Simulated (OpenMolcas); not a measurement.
# Tm²⁺ among point charges: CASSCF levels and susceptibility

Aim: the splitting of the states of Tm²⁺ in the field of 4 point charges, its lowest levels with spin-orbit coupling and its magnetic susceptibility.

Method: state-averaged CASSCF, spin-orbit coupling by RASSI with atomic mean-field integrals. Code: OpenMolcas 26.06.

## 1. Starting point

| Item | Value |
| --- | --- |
| Species | Tm²⁺ (thulium, Z = 69, 67 electrons) |
| Basis | ANO-RCC-VDZP [7s6p4d2f1g], 68 functions |
| Scalar Hamiltonian | DKH2, point nucleus |
| Inactive shells | 1s 2s 2p 3s 3p 3d 4s 4p 4d 5s 5p |
| Active space | 13 electrons in 7 orbitals (4f) |
| Some configurations of this space | 4f¹³ |
| Orbitals | optimised for the highest spin of each parity, averaged over all roots |

The outer shells:

4f13
```
4f [↑↓][↑↓][↑↓][↑↓][↑↓][↑↓][↑ ]
```

The ion sits among 4 point charges of -1 e arranged as a tetrahedron (Td), 2.82 Å from the ion.

The work runs as a chain of OpenMolcas steps in one folder; each step below is one input file. Labels, J, g values, rates, χT and fits are worked out afterwards by a script from the matrices that RASSI stores.

## 2. Basis and integrals

a.inp reads:

```
&GATEWAY
Coord
1

Tm 0.0 0.0 0.0
Basis=ANO-RCC-VDZP
Group=NoSym
NoMove
AngMom=0.0 0.0 0.0
AMFI
XField
4 Angstrom 0
1.628128 1.628128 1.628128 -1.000000
1.628128 -1.628128 -1.628128 -1.000000
-1.628128 1.628128 -1.628128 -1.000000
-1.628128 -1.628128 1.628128 -1.000000
&SEWARD
```

On the command line:

```console
$ OMP_NUM_THREADS=1 MOLCAS_MEM=2252 MOLCAS_PROJECT=a pymolcas a.inp > a.log
```

The log of the run:

```text
Basis set label: TM.ANO-RCC...7S6P4D2F1G.

      Electronic valence basis set:
      ------------------
      Associated Effective Charge  69.000000 au
      Associated Actual Charge     69.000000 au
      Nuclear Model: Point charge

      Shell  nPrim  nBasis  Cartesian Spherical Contaminant
         s      25       7        X
         p      22       6        X
         d      15       4                 X
         f      11       2                 X
         g       4       1                 X
                  Relativistic Douglas-Kroll-Hess integrals:
                    - DKH order of Hamiltonian: 2
                    - DKH order of Properties : 0
                  Atomic mean-field integrals
```

## 3. CASSCF: doublets, 7 roots

a.inp reads:

```
&RASSCF
FileOrb=start.orb
Symmetry=1
Spin=2
nActEl=13 0 0
Inactive=27
Ras2=7
CIRoot=7 7 1
SDav=7
CIMx=300
Iter=120 100
PrWF=0.3
OrbListing=Nothing
MaxOrb=0
>>> COPY $Project.JobIph JOB001
```

start.orb holds the contracted functions of the basis, ordered by shell, or the orbitals of the step before.

The log of the run:

```text
Wave function specifications:
      -----------------------------

      Number of closed shell electrons          54
      Number of electrons in active shells      13
      Max number of holes in RAS1 space          0
      Max nr of electrons in RAS3 space          0
      Number of inactive orbitals               27
      Number of active orbitals                  7
      Number of secondary orbitals              34
      Spin quantum number                      0.5
      State symmetry                             1
Orbital specifications:
      -----------------------

      Symmetry species                           1
                                                 a
      Frozen orbitals                            0
      Inactive orbitals                         27
      Active orbitals                            7
      RAS1 orbitals                              0
      RAS2 orbitals                              7
      RAS3 orbitals                              0
      Secondary orbitals                        34
      Deleted orbitals                           0
      Number of basis functions                 68
      Number of CSFs                             7
      Number of root(s) required                 7
      Iter CI   SX   CI       RASSCF       Energy    max ROT     max BLB   max BLB  Level Ln srch  Step   QN
          iter iter root      energy       change     param      element    value   shift minimum  type update
 Nr of preliminary CI iterations:   1
      Total energies have been shifted. Add               -13000.00 au
        1   1    9    0  -555.58879965    0.00E+00  -1.90E-02   31  56 1 -1.19E-01*  0.07   0.00    SX    NO
        2   1    8    0  -555.58418027    4.62E-03*  2.55E-02   29  54 1  1.60E-01*  0.00   0.00    SX    NO
        3   1    9    0  -555.57011027    1.41E-02* -3.42E-02   31  56 1 -2.20E-01*  0.15   0.00    SX    NO
        4   1    8    0  -555.54863128    2.15E-02*  4.51E-02   33  58 1  2.93E-01*  0.00   0.00    SX    NO
        5   1    8    0  -555.51060736    3.80E-02* -3.19E-02   31  56 1 -3.78E-01*  0.26   0.43    SX   YES
        6   1    8    0  -555.59455885   -8.40E-02*  6.94E-03   33  58 1  9.27E-02*  0.00   0.81    QN   YES
        7   1    8    0  -555.59971112   -5.15E-03* -8.11E-04   31  56 1 -1.15E-02*  0.01   0.89    QN   YES
        8   1    7    0  -555.59979981   -8.87E-05*  3.06E-04   31  43 1 -3.98E-04*  0.00   1.01    QN   YES
        9   1    6    0  -555.59980065   -8.43E-07*  3.36E-04   31  43 1 -2.40E-04*  0.00   2.10    LS   YES
       10   1    6    0  -555.59980097   -3.18E-07* -8.50E-05   21  50 1  2.09E-04*  0.00   1.00    QN   YES
       11   1    5    0  -555.59980106   -9.02E-08* -3.25E-05   23  47 1 -4.63E-05   0.00   1.28    QN   YES
       12   1    5    0  -555.59980106   -6.41E-09   1.34E-05   29  36 1  1.20E-05   0.00   1.11    QN   YES
      Convergence after 12 iterations
       13   1    5    0  -555.59980107   -4.86E-10   1.34E-05   29  36 1  5.88E-06   0.00   1.11    QN   YES
      Natural orbitals and occupation numbers for root  1
      sym 1:   2.000000   1.000000   2.000000   2.000000   2.000000   2.000000   2.000000
      Natural orbitals and occupation numbers for root  2
      sym 1:   2.000000   2.000000   2.000000   2.000000   1.000000   2.000000   2.000000
      Natural orbitals and occupation numbers for root  3
      sym 1:   1.000000   2.000000   2.000000   2.000000   2.000000   2.000000   2.000000
::    RASSCF root number  1 Total energy: -13555.60004630
::    RASSCF root number  2 Total energy: -13555.59982734
::    RASSCF root number  3 Total energy: -13555.59982734
::    RASSCF root number  4 Total energy: -13555.59982734
::    RASSCF root number  5 Total energy: -13555.59969304
::    RASSCF root number  6 Total energy: -13555.59969304
::    RASSCF root number  7 Total energy: -13555.59969304
```

## 4. RASSI: spin-orbit coupling between the states

a.inp reads:

```
&RASSI
NrOfJobIphs=1 7
1 2 3 4 5 6 7
IphNames
JOB001
EJob
SpinOrbit
DIPRint=1.0
SOCoupling=1000.0
Subsets=2
Property=9
'ANGMOM' 1 'ANGMOM' 2 'ANGMOM' 3 'MLTPL  1' 1 'MLTPL  1' 2 'MLTPL  1' 3
'AMFI' 1 'AMFI' 2 'AMFI' 3
SOProperty=3
'ANGMOM' 1 'ANGMOM' 2 'ANGMOM' 3
```

The log of the run:

```text
SPIN-FREE ENERGIES:
  (Shifted by EMIN (a.u.) =     -13555.6000463023)

 SF State       Relative EMIN(au)   Rel lowest level(eV)    D:o, cm**(-1)      L_eff

     1             0.0000000000        0.0000000000              0.0000         3.0
     2             0.0002189587        0.0059581710             48.0559         3.0
     3             0.0002189587        0.0059581710             48.0559         3.0
     4             0.0002189587        0.0059581710             48.0559         3.0
     5             0.0003532612        0.0096127282             77.5319         3.0
     6             0.0003532612        0.0096127282             77.5319         3.0
     7             0.0003532612        0.0096127282             77.5319         3.0
     Dipole printing threshold changed to   1.00000000E+00

++ Dipole transition strengths (spin-free states):
   -----------------------------------------------
     for osc. strength at least  1.00000000E+00

  ( Max oscillator strength is only    1.2082836562266523E-009 )
--
Eigenvalues of complex Hamiltonian:
   -----------------------------------
  (Shifted by EMIN (a.u.) =     -13555.6000463023)

 SO State       Relative EMIN(au)   Rel lowest level(eV)    D:o, cm**(-1)     J-value

     1            -0.0171689829        0.0000000000              0.0000         2.8
     2            -0.0171689829        0.0000000000              0.0000         2.8
     3            -0.0169912900        0.0048352707             38.9991         2.5
     4            -0.0169912900        0.0048352707             38.9991         2.5
     5            -0.0169912900        0.0048352707             38.9991         3.0
     6            -0.0169912900        0.0048352707             38.9991         3.0
     7            -0.0169009086        0.0072946721             58.8355         2.8
     8            -0.0169009086        0.0072946721             58.8355         2.8
     9             0.0231414874        1.0969037759           8847.1256         2.0
    10             0.0231414874        1.0969037759           8847.1256         2.0
    11             0.0233138220        1.1015932396           8884.9487         2.4
    12             0.0233138220        1.1015932396           8884.9487         1.4
    13             0.0233138220        1.1015932396           8884.9487         2.4
    14             0.0233138220        1.1015932396           8884.9487         1.4
Weights of the five most important spin-orbit-free states for each spin-orbit state.

 SO State  Total energy (au)           Spin-free states, spin, and weights
 -------------------------------------------------------------------------------------------------------
    1        -0.017169       1 0.5  0.5741    2 0.5  0.1420    4 0.5  0.1420    3 0.5  0.1420    7 0.5  0.0000
    2        -0.017169       1 0.5  0.5741    3 0.5  0.1420    4 0.5  0.1420    2 0.5  0.1420    7 0.5  0.0000
    3        -0.016991       2 0.5  0.3524    4 0.5  0.2383    6 0.5  0.2249    7 0.5  0.1027    3 0.5  0.0537
    4        -0.016991       2 0.5  0.3647    4 0.5  0.2388    6 0.5  0.2252    7 0.5  0.1042    3 0.5  0.0409
    5        -0.016991       3 0.5  0.3882    5 0.5  0.2113    4 0.5  0.1919    7 0.5  0.1322    2 0.5  0.0643
    6        -0.016991       3 0.5  0.3764    5 0.5  0.2087    4 0.5  0.1901    7 0.5  0.1350    2 0.5  0.0779
    7        -0.016901       5 0.5  0.3333    7 0.5  0.3333    6 0.5  0.3333    4 0.5  0.0000    3 0.5  0.0000
    8        -0.016901       5 0.5  0.3333    7 0.5  0.3333    6 0.5  0.3333    4 0.5  0.0000    3 0.5  0.0000
    9         0.023141       1 0.5  0.4259    3 0.5  0.1914    4 0.5  0.1914    2 0.5  0.1914    7 0.5  0.0000
   10         0.023141       1 0.5  0.4259    3 0.5  0.1914    4 0.5  0.1914    2 0.5  0.1914    7 0.5  0.0000
   11         0.023314       6 0.5  0.4077    2 0.5  0.2092    7 0.5  0.1900    4 0.5  0.1278    5 0.5  0.0467
   12         0.023314       5 0.5  0.3838    7 0.5  0.2403    3 0.5  0.2168    4 0.5  0.1085    2 0.5  0.0303
```

These steps: 3 s of run time, 1 thread of Arm Neoverse V2, shared host.

States without spin-orbit coupling:

| state | degeneracy | E (cm-1) | free-ion L (%) |
| --- | --- | --- | --- |
| 2A1 | 1 | 0 | F (100) |
| 2T1 | 3 | 48 | F (100) |
| 2T2 | 3 | 78 | F (100) |

With spin-orbit coupling:

```json
{"E (cm-1)": "0.0", "Degeneracy": "2", "Label": "Γ6", "2S+1": "2", "J": "3.50", "abs mJ (%)": "5/2 (75)", "g": "3.43 3.43 3.43"}
{"E (cm-1)": "39.0", "Degeneracy": "4", "Label": "Γ8", "2S+1": "2", "J": "3.50", "abs mJ (%)": "3/2 (37)", "g": ""}
{"E (cm-1)": "58.8", "Degeneracy": "2", "Label": "Γ7", "2S+1": "2", "J": "3.50", "abs mJ (%)": "1/2 (58)", "g": "2.67 2.67 2.67"}
{"E (cm-1)": "8847", "Degeneracy": "2", "Label": "Γ6", "2S+1": "2", "J": "2.50", "abs mJ (%)": "3/2 (83)", "g": "1.43 1.43 1.43"}
{"E (cm-1)": "8885", "Degeneracy": "4", "Label": "Γ8", "2S+1": "2", "J": "2.50", "abs mJ (%)": "1/2 (50)", "g": ""}
```

Principal g values are given for doublets only; a zero marks a field direction without first-order Zeeman splitting.

Powder χT (cm³ K/mol): 1.21 at 2 K, 1.37 at 5 K, 1.63 at 10 K, 2.05 at 20 K, 2.46 at 50 K, 2.55 at 100 K, 2.56 at 150 K, 2.57 at 200 K, 2.57 at 250 K, 2.57 at 300 K.

Stevens parameters of the J = 7/2 multiplet, 59 cm⁻¹ wide (cm⁻¹): B40 = 3.092e-02, B44 = 1.546e-01, B60 = 5.355e-05, B64 = -1.125e-03.

Orbitals of the lowest block (energies include the constant potential of the surroundings):

| shell | space | energy (hartree) | mean occupation | ⟨r²⟩ (bohr²) |
| --- | --- | --- | --- | --- |
| 1s | inactive | -2189.8312 | 2.000 | 0.000516 |
| 2s | inactive | -374.2375 | 2.000 | 0.00843 |
| 2p | inactive | -331.2685 | 6.000 | 0.00688 |
| 3s | inactive | -85.9648 | 2.000 | 0.0555 |
| 3p | inactive | -72.6150 | 6.000 | 0.0558 |
| 3d | inactive | -55.6285 | 10.000 | 0.0468 |
| 4s | inactive | -17.7345 | 2.000 | 0.281 |
| 4p | inactive | -13.2371 | 6.000 | 0.318 |
| 4d | inactive | -7.0532 | 10.000 | 0.383 |
| 4f | RAS2 |  | 13.000 | 0.780 |
| 5s | inactive | -2.1350 | 2.000 | 1.79 |
| 5p | inactive | -0.9944 | 6.000 | 2.50 |

## 5. Summary of results

| quantity | value |
| --- | --- |
| method | CASSCF |
| spin-free ground state | 2A1, 1-fold in its orbital part |
| first state of the same spin within the active space | 2T1 at 48.1 cm⁻¹ |
| lowest level | 2-fold Γ6, g = 3.43, 3.43, 3.43 |
| next level | 39.0 cm⁻¹ |
| χT at 300 K | 2.57 cm³ K/mol |
| effective moment at 300 K | 4.54 μB |

The spin-free ground state (2A1) comes to 100 % from free-ion F terms and keeps the highest spin of the shell. This is an electrostatic model: the charges have no orbitals.
